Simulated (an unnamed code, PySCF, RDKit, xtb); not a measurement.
# C2H6F2Hf: ranking a sample of isomers, part 2 of 2

A sample of isomers of C2H6F2Hf is drawn. Aim: find which of them has the lowest free energy at 298.15 K, then its properties. The sample is small against all isomers, and the most stable one of this formula need not be in it. One structure proposed beforehand is put among the starts (marked given), to see whether the search confirms or beats it.

xtb, the unnamed code and PySCF; isolated molecules. Earlier steps stand in the parts before.

### 11 c786bt at CCSD(T)/def2-SVP

Contents of input.yaml:

```yaml
basis:
  gaussian:
    orbitals: def2-SVP
crystal:
  periodic: [false, false, false]
  atoms:
    - {symbol: C, position_ang: [-1.993195, 0.037589, 2.800803]}
    - {symbol: C, position_ang: [0.748214, -0.729817, -1.397075]}
    - {symbol: F, position_ang: [-0.129802, -2.061365, 1.592384]}
    - {symbol: F, position_ang: [-2.324670, 0.096645, -0.237839]}
    - {symbol: Hf, position_ang: [-0.674113, -0.748031, 0.290252]}
    - {symbol: H, position_ang: [-1.118061, -0.105720, 3.438074]}
    - {symbol: H, position_ang: [-2.273318, 1.040321, 2.471072]}
    - {symbol: H, position_ang: [-2.732511, -0.764379, 2.733745]}
    - {symbol: H, position_ang: [0.696575, 0.209622, -1.975334]}
    - {symbol: H, position_ang: [0.502721, -1.557696, -2.090539]}
    - {symbol: H, position_ang: [1.791331, -0.876783, -1.065622]}
magnetization:
  spin_polarized: true
  initial_magnetization: 2
correlation:
  method: ccsd_t
  frozen_orbitals: {H: 0, F: 1, C: 1, Hf: 0}
scf:
  omitted_lower_state_checks: [cluster_reference]
```

Command:

```
dft run input.yaml --threads 2 --pin off --max-ram 5220MiB --events-out events.jsonl --progress --plain --runs-dir runs
```

Standard output (excerpt; [...] marks lines left out):

```text
Warning: RAYON_NUM_THREADS=2 ignored (pool sized by the plan → 2); use --threads N
Functional definition: HF
  name "HF"
[...]
1184 factors; integrals over basis functions are off by at most 1.3e-3 eV
[...]
mean field -8855.85194147 eV, -325.4465561371 hartree, gradient 6.4e-6 eV, S^2 2.012449; 3 other end points of the search recorded, 0 dependent functions left out
4 core orbitals not correlated: weight in the atoms' cores, before any rotation towards them, 1.000 or more for the frozen orbitals, at most 0.000 for the correlated occupied ones
reference -8855.85194147 eV, -325.4465561371 hartree; 21, 19 occupied and 93, 95 virtual orbitals, 1184 factors
second order -23.26082802 eV of doubles, -0.00000000 eV of singles
cycle   1  -23.60331947 eV  change   -3.4e-1 eV  update   1.4e-1
[...]
cycle  11  -24.38356999 eV  change    2.0e-5 eV  update   3.7e-5
perturbative correction -0.57599492 eV, -0.0211674228 hartree
Total energy: -8880.81150638 eV, -326.3638032293 hartree
Checks for a lower state left out: cluster_reference
```

It took 1.9 min on 2 threads of Arm Neoverse V2, shared host; peak memory 1.9 GiB.

### 12 The ranking

Energies in kcal/mol from c786d; G adds the thermal terms to the CCSD(T)/def2-SVP + MP2/def2-TZVPP - MP2/def2-SVP energy.

```tsv
label	SMILES	spin	PBE0-D4/def2-SVP	HF/def2-SVP	MP2/def2-SVP	CCSD(T)/def2-SVP + MP2/def2-TZVPP - MP2/def2-SVP	G	share at equilibrium	T1
c786d	[CH3][Hf]([CH3])([F])[F]	singlet	0.0	0.0	0.0	0.0	0.0	100.0 %	0.016
c786bt	[CH3].[CH3][Hf]([F])[F] ‡	triplet	74.5	52.3	77.3	77.2	77.2	< 0.1 %	0.017
```

‡ marks the bonded skeleton alone, with all bonds drawn single: no Lewis structure was assigned that passes a check against the bond lengths.

Lowest found: c786d, `[CH3][Hf]([CH3])([F])[F]`, a singlet. Bond lengths: C1–Hf5 2.203 Å, C2–Hf5 2.203 Å, F3–Hf5 1.913 Å, F4–Hf5 1.913 Å, C1–H6 1.105 Å, C1–H7 1.105 Å, C1–H8 1.105 Å, C2–H9 1.105 Å, C2–H10 1.105 Å, C2–H11 1.105 Å. Some angles: C1–Hf5–C2 104.4°, C1–Hf5–F3 108.5°, C1–Hf5–F4 108.5°, C2–Hf5–F3 108.5°, C2–Hf5–F4 108.5°, F3–Hf5–F4 117.7°, Hf5–C1–H6 112.8°, Hf5–C1–H7 110.9°, Hf5–C1–H8 111.0°, Hf5–C2–H9 111.0°.

```xyz
11

C     1.5177   -1.1660    0.9197
C     1.0132    1.8972   -0.6555
F     2.5503   -0.6313   -2.2171
F     4.0712    0.8897    0.2517
Hf    2.4455    0.2292   -0.5112
H     2.1325   -2.0663    1.0995
H     1.3571   -0.6786    1.8988
H     0.5327   -1.5099    0.5547
H     0.0287    1.5431   -1.0122
H     1.3472    2.6893   -1.3498
H     0.8579    2.3711    0.3311
```

### 13 Density, orbitals and dipole (PBE0/def2-TZVPD)

Contents of input.yaml:

```yaml
crystal:
  periodic: [false, false, false]
  atoms:
    - {symbol: C, position_ang: [1.517749, -1.165984, 0.919704]}
    - {symbol: C, position_ang: [1.013221, 1.897206, -0.655485]}
    - {symbol: F, position_ang: [2.550340, -0.631254, -2.217052]}
    - {symbol: F, position_ang: [4.071238, 0.889715, 0.251686]}
    - {symbol: Hf, position_ang: [2.445498, 0.229179, -0.511160]}
    - {symbol: H, position_ang: [2.132514, -2.066313, 1.099511]}
    - {symbol: H, position_ang: [1.357096, -0.678636, 1.898797]}
    - {symbol: H, position_ang: [0.532683, -1.509892, 0.554659]}
    - {symbol: H, position_ang: [0.028684, 1.543062, -1.012224]}
    - {symbol: H, position_ang: [1.347205, 2.689267, -1.349805]}
    - {symbol: H, position_ang: [0.857868, 2.371109, 0.331082]}
basis:
  gaussian:
    orbitals: def2-TZVPD
hamiltonian:
  xc: {name: PBE0}
output:
  forces: true
  orbitals: {seedname: orbitals}
```

Command:

```
dft run input.yaml --threads 2 --pin off --max-ram 5220MiB --events-out events.jsonl --progress --plain --runs-dir runs
```

Standard output (excerpt; [...] marks lines left out):

```text
Warning: RAYON_NUM_THREADS=2 ignored (pool sized by the plan → 2); use --threads N
Functional definition: PBE0
  name "PBE0"
[...]
1487 factors; their error is unknown
[...]
mean field -8912.39031000 eV, -327.5243028576 hartree, gradient 9.9e-6 eV, S^2 0.000000; 0 other end points of the search recorded, 0 dependent functions left out
[...]
reference -8912.39036048 eV, -327.5243047123 hartree; 24, 24 occupied and 227, 227 virtual orbitals, 1487 factors
Total energy: -8912.39036048 eV, -327.5243047123 hartree
Atom 0 at     1.517749    -1.165984     0.919704 Å, force    -0.132242    -0.226815     0.222294 eV/Å
Atom 1 at     1.013221     1.897206    -0.655485 Å, force    -0.214710     0.268613    -0.032886 eV/Å
Atom 2 at     2.550340    -0.631254    -2.217052 Å, force     0.034116     0.060900     0.106473 eV/Å
Atom 3 at     4.071238     0.889715     0.251686 Å, force    -0.080767    -0.055307    -0.080642 eV/Å
Atom 4 at     2.445498     0.229179    -0.511160 Å, force     0.090662    -0.010617    -0.049689 eV/Å
Atom 5 at     2.132514    -2.066313     1.099511 Å, force    -0.161035     0.222627    -0.039077 eV/Å
Atom 6 at     1.357096    -0.678636     1.898797 Å, force     0.035176    -0.127336    -0.243054 eV/Å
Atom 7 at     0.532683    -1.509892     0.554659 Å, force     0.244630     0.083974     0.098038 eV/Å
Atom 8 at     0.028684     1.543062    -1.012224 Å, force     0.244093     0.095406     0.092182 eV/Å
Atom 9 at     1.347205     2.689267    -1.349805 Å, force    -0.092594    -0.195143     0.177085 eV/Å
Atom 10 at     0.857868     2.371109     0.331082 Å, force     0.032671    -0.116303    -0.250723 eV/Å
Dipole moment:    -0.228104     0.026348     0.124304 e Å
```

Run time: 9.3 s. Hardware: 2 threads of Arm Neoverse V2, shared host; peak memory 0.74 GiB.

### 14 Electronic excitations (TD-CAM-B3LYP/def2-SVPD)

An in-house driver calls PySCF's response routines at TD-CAM-B3LYP/def2-SVPD; it has no typed input.

Standard output:

```text
coarse grid: 44632 points
cycle   1  E = -327.1952113425  dE = -1.291e+01  |g| = 8.672e-01  |ddm| = 7.874e+00
cycle   2  E = -327.1969501922  dE = -1.739e-03  |g| = 1.011e+00  |ddm| = 1.915e+00
cycle   3  E = -327.3590562579  dE = -1.621e-01  |g| = 1.751e-01  |ddm| = 7.505e-01
cycle   4  E = -327.3655309893  dE = -6.475e-03  |g| = 3.309e-02  |ddm| = 2.291e-01
cycle   5  E = -327.3657765923  dE = -2.456e-04  |g| = 9.063e-03  |ddm| = 4.312e-02
cycle   6  E = -327.3657988773  dE = -2.228e-05  |g| = 2.414e-03  |ddm| = 1.461e-02
cycle   7  E = -327.3658009602  dE = -2.083e-06  |g| = 3.627e-04  |ddm| = 4.224e-03
final grid: 93232 points
cycle   8  E = -327.3656937208  dE = -3.147e-07  |g| = 3.038e-04  |ddm| = 3.511e-03
cycle   9  E = -327.3656937229  dE = -2.095e-09  |g| = 3.443e-04  |ddm| = 6.807e-04
cycle  10  E = -327.3656937444  dE = -2.145e-08  |g| = 5.377e-05  |ddm| = 2.806e-04
cycle  11  E = -327.3656937450  dE = -6.518e-10  |g| = 2.338e-05  |ddm| = 8.413e-05
converged SCF energy = -327.3656937450

Static polarisability (au): isotropic 65.207, principal 56.920 64.183 74.517

Singlet excitations
state   eV       nm        f      main configurations
  1   5.2393    236.6   0.00001   H->L 0.99
  2   5.8609    211.5   0.00574   H->L+2 0.98
  3   6.1416    201.9   0.00716   H-1->L 0.96
  4   6.4009    193.7   0.00000   H-1->L+2 0.94
  5   6.7745    183.0   0.01327   H->L+1 0.82, H-1->L+3 0.09
  6   6.8076    182.1   0.00000   H->L+5 0.67, H->L+6 0.27
  7   6.9413    178.6   0.00003   H->L+3 0.62, H-1->L+1 0.27
  8   7.1339    173.8   0.00033   H->L+4 0.52, H->L+8 0.27, H-1->L+3 0.15

Triplet excitations (Tamm-Dancoff, eV): 4.9196 5.4193 5.4852
```

The roots found:

```tsv
excited state	energy (eV)	strength
1	5.239	0.0000
2	5.861	0.0057
3	6.142	0.0072
4	6.401	0.0000
5	6.774	0.0133
6	6.808	0.0000
7	6.941	0.0000
8	7.134	0.0003
```

### 15 The cation at the same geometry (PBE0/def2-TZVPD)

Edit input.yaml of step 13 so:

```diff
@@ -15,8 +15,5 @@
 basis:
-  gaussian:
-    orbitals: def2-TZVPD
-hamiltonian:
-  xc: {name: PBE0}
-output:
-  forces: true
-  orbitals: {seedname: orbitals}
+  gaussian: {orbitals: def2-TZVPD}
+total_charge: 1
+hamiltonian: {xc: {name: PBE0}}
+magnetization: {spin_polarized: true, initial_magnetization: 1}
```

Command:

```
dft run input.yaml --threads 2 --pin off --max-ram 5220MiB --events-out events.jsonl --progress --plain --runs-dir runs
```

Standard output:

```text
Warning: RAYON_NUM_THREADS=2 ignored (pool sized by the plan → 2); use --threads N
Functional definition: PBE0
  name "PBE0"
  parameter a = 0.25
  parameter kappa = 0.804
  parameter beta = 0.06672455060314922
  exchange = (1 - a)*pbe_x(kappa = kappa, mu = beta*pi^2/3) + a*exact_x
  correlation = pbe_c(beta = beta)
1487 factors; their error is unknown
mean field evaluation 1: about -8882.4479 eV, gradient 7.6e1 eV
mean field evaluation 2: about -8772.7079 eV, gradient 2.0e2 eV
mean field evaluation 4: about -8901.8858 eV, gradient 1.2e1 eV
mean field evaluation 8: about -8902.4167 eV, gradient 1.3e-1 eV
mean field evaluation 16: about -8902.4256 eV, gradient 2.3e-3 eV
mean field -8902.42561728 eV, -327.1581071543 hartree, gradient 5.8e-5 eV, S^2 0.759945; 2 other end points of the search recorded, 0 dependent functions left out
reference -8902.42566415 eV, -327.1581088768 hartree; 24, 23 occupied and 227, 228 virtual orbitals, 1487 factors
Total energy: -8902.42566415 eV, -327.1581088768 hartree
```

Run time: 16 s. Hardware: 2 threads of Arm Neoverse V2, shared host; peak memory 0.88 GiB.

Difference from the parent: 9.96 eV.

### 16 The anion at the same geometry (PBE0/def2-TZVPD)

Contents of input.yaml:

```yaml
crystal:
  periodic: [false, false, false]
  atoms:
    - symbol: C
      position_ang: [1.517749, -1.165984, 0.919704]
    - symbol: C
      position_ang: [1.013221, 1.897206, -0.655485]
    - symbol: F
      position_ang: [2.550340, -0.631254, -2.217052]
    - symbol: F
      position_ang: [4.071238, 0.889715, 0.251686]
    - symbol: Hf
      position_ang: [2.445498, 0.229179, -0.511160]
    - symbol: H
      position_ang: [2.132514, -2.066313, 1.099511]
    - symbol: H
      position_ang: [1.357096, -0.678636, 1.898797]
    - symbol: H
      position_ang: [0.532683, -1.509892, 0.554659]
    - symbol: H
      position_ang: [0.028684, 1.543062, -1.012224]
    - symbol: H
      position_ang: [1.347205, 2.689267, -1.349805]
    - symbol: H
      position_ang: [0.857868, 2.371109, 0.331082]
basis:
  gaussian:
    orbitals: def2-TZVPD
total_charge: -1
magnetization:
  spin_polarized: true
  initial_magnetization: 1
hamiltonian:
  xc: {name: PBE0}
scf:
  lower_state_search: off
```

Command:

```
dft run input.yaml --threads 2 --pin off --max-ram 5220MiB --events-out events.jsonl --progress --plain --runs-dir runs
```

Standard output (excerpt; [...] marks lines left out):

```text
Warning: RAYON_NUM_THREADS=2 ignored (pool sized by the plan → 2); use --threads N
Functional definition: PBE0
  name "PBE0"
[...]
1487 factors; their error is unknown
[...]
mean field -8911.63816455 eV, -327.4966620219 hartree, gradient 2.6e-6 eV, S^2 0.750395; 0 other end points of the search recorded, 0 dependent functions left out
reference -8911.63820546 eV, -327.4966635252 hartree; 25, 24 occupied and 226, 227 virtual orbitals, 1487 factors
Total energy: -8911.63820546 eV, -327.4966635252 hartree
Checks for a lower state left out: stability, starts, cluster_reference, orbital_swaps, neighbouring_geometries, increment
```

It took 23 s on 2 threads of Arm Neoverse V2, shared host; peak memory 1.2 GiB.

Parent less the species with the added electron: -0.75 eV. The extra electron isn't bound at this geometry, so the number measures the basis, not the molecule.

### 17 The triplet at the same geometry (PBE0/def2-TZVPD)

Contents of input.yaml:

```yaml
basis:
  gaussian: {orbitals: def2-TZVPD}
crystal:
  periodic: [false, false, false]
  atoms:
    - {symbol: C, position_ang: [1.517749, -1.165984, 0.919704]}
    - {symbol: C, position_ang: [1.013221, 1.897206, -0.655485]}
    - {symbol: F, position_ang: [2.550340, -0.631254, -2.217052]}
    - {symbol: F, position_ang: [4.071238, 0.889715, 0.251686]}
    - {symbol: Hf, position_ang: [2.445498, 0.229179, -0.511160]}
    - {symbol: H, position_ang: [2.132514, -2.066313, 1.099511]}
    - {symbol: H, position_ang: [1.357096, -0.678636, 1.898797]}
    - {symbol: H, position_ang: [0.532683, -1.509892, 0.554659]}
    - {symbol: H, position_ang: [0.028684, 1.543062, -1.012224]}
    - {symbol: H, position_ang: [1.347205, 2.689267, -1.349805]}
    - {symbol: H, position_ang: [0.857868, 2.371109, 0.331082]}
magnetization: {spin_polarized: true, initial_magnetization: 2}
hamiltonian: {xc: {name: PBE0}}
```

Command:

```
dft run input.yaml --threads 2 --pin off --max-ram 5220MiB --events-out events.jsonl --progress --plain --runs-dir runs
```

Standard output:

```text
Warning: RAYON_NUM_THREADS=2 ignored (pool sized by the plan → 2); use --threads N
Functional definition: PBE0
  name "PBE0"
  parameter a = 0.25
  parameter kappa = 0.804
  parameter beta = 0.06672455060314922
  exchange = (1 - a)*pbe_x(kappa = kappa, mu = beta*pi^2/3) + a*exact_x
  correlation = pbe_c(beta = beta)
1487 factors; their error is unknown
mean field evaluation 1: about -8896.9692 eV, gradient 5.3e1 eV
mean field evaluation 2: about -8885.0804 eV, gradient 8.1e1 eV
mean field evaluation 4: about -8907.5346 eV, gradient 2.9e0 eV
mean field evaluation 8: about -8907.5707 eV, gradient 1.7e-1 eV
mean field evaluation 16: about -8907.5812 eV, gradient 7.5e-4 eV
mean field evaluation 32: about -8906.9603 eV, gradient 5.4e0 eV
mean field -8907.58119233 eV, -327.3475710428 hartree, gradient 2.2e-5 eV, S^2 2.006604; 4 other end points of the search recorded, 0 dependent functions left out
reference -8907.58124263 eV, -327.3475728914 hartree; 25, 23 occupied and 226, 228 virtual orbitals, 1487 factors
Total energy: -8907.58124263 eV, -327.3475728914 hartree
```

It took 20 s on 2 threads of Arm Neoverse V2, shared host; peak memory 0.88 GiB.

It lies 4.81 eV above the singlet.

### 18 Results

This closing draws on all 2 parts.

| quantity | value |
| --- | --- |
| lowest structure found | [CH3][Hf]([CH3])([F])[F], singlet |
| next finalist | [CH3].[CH3][Hf]([F])[F] ‡, triplet, 77.2 kcal/mol higher in G |
| share at equilibrium, among the finalists | 100.0 % |
| funnel | 10 starts, 3 minima at GFN2-xTB, 4 screening runs, 3 relaxed, 2 ranked |
| dipole moment (PBE0/def2-TZVPD) | 1.25 D |
| HOMO energy (PBE0/def2-TZVPD) | -7.97 eV |
| LUMO energy (PBE0/def2-TZVPD) | -0.90 eV |
| HOMO–LUMO gap (PBE0/def2-TZVPD) | 7.07 eV |
| lowest excitation (TD-CAM-B3LYP/def2-SVPD) | 5.24 eV (f = 0.000) |
| strongest of the states computed, same level | 6.77 eV (f = 0.013) |
| lowest triplet excitation, same level, Tamm-Dancoff | 4.92 eV |
| vertical ionisation energy | 9.96 eV |
| vertical electron affinity | -0.75 eV (unbound: the value depends on the basis) |
| vertical triplet less singlet | +4.81 eV |

What this shows: `[CH3][Hf]([CH3])([F])[F]` comes out lowest. The margin of 77.2 kcal/mol over the next finalist is beyond the usual error of the last level; it says nothing of structures that weren't ranked. Spin-orbit coupling, which matters for elements this heavy, is left out. The structure proposed beforehand is the winner. Lowest found is not proven lowest: the search is finite, and each finalist counts with one conformer. Only 1 drawn pattern was tried, so whole families of isomers are missing, and the result ranks this sample alone.

‡ marks the bonded skeleton alone, with all bonds drawn single: no Lewis structure was assigned that passes a check against the bond lengths.
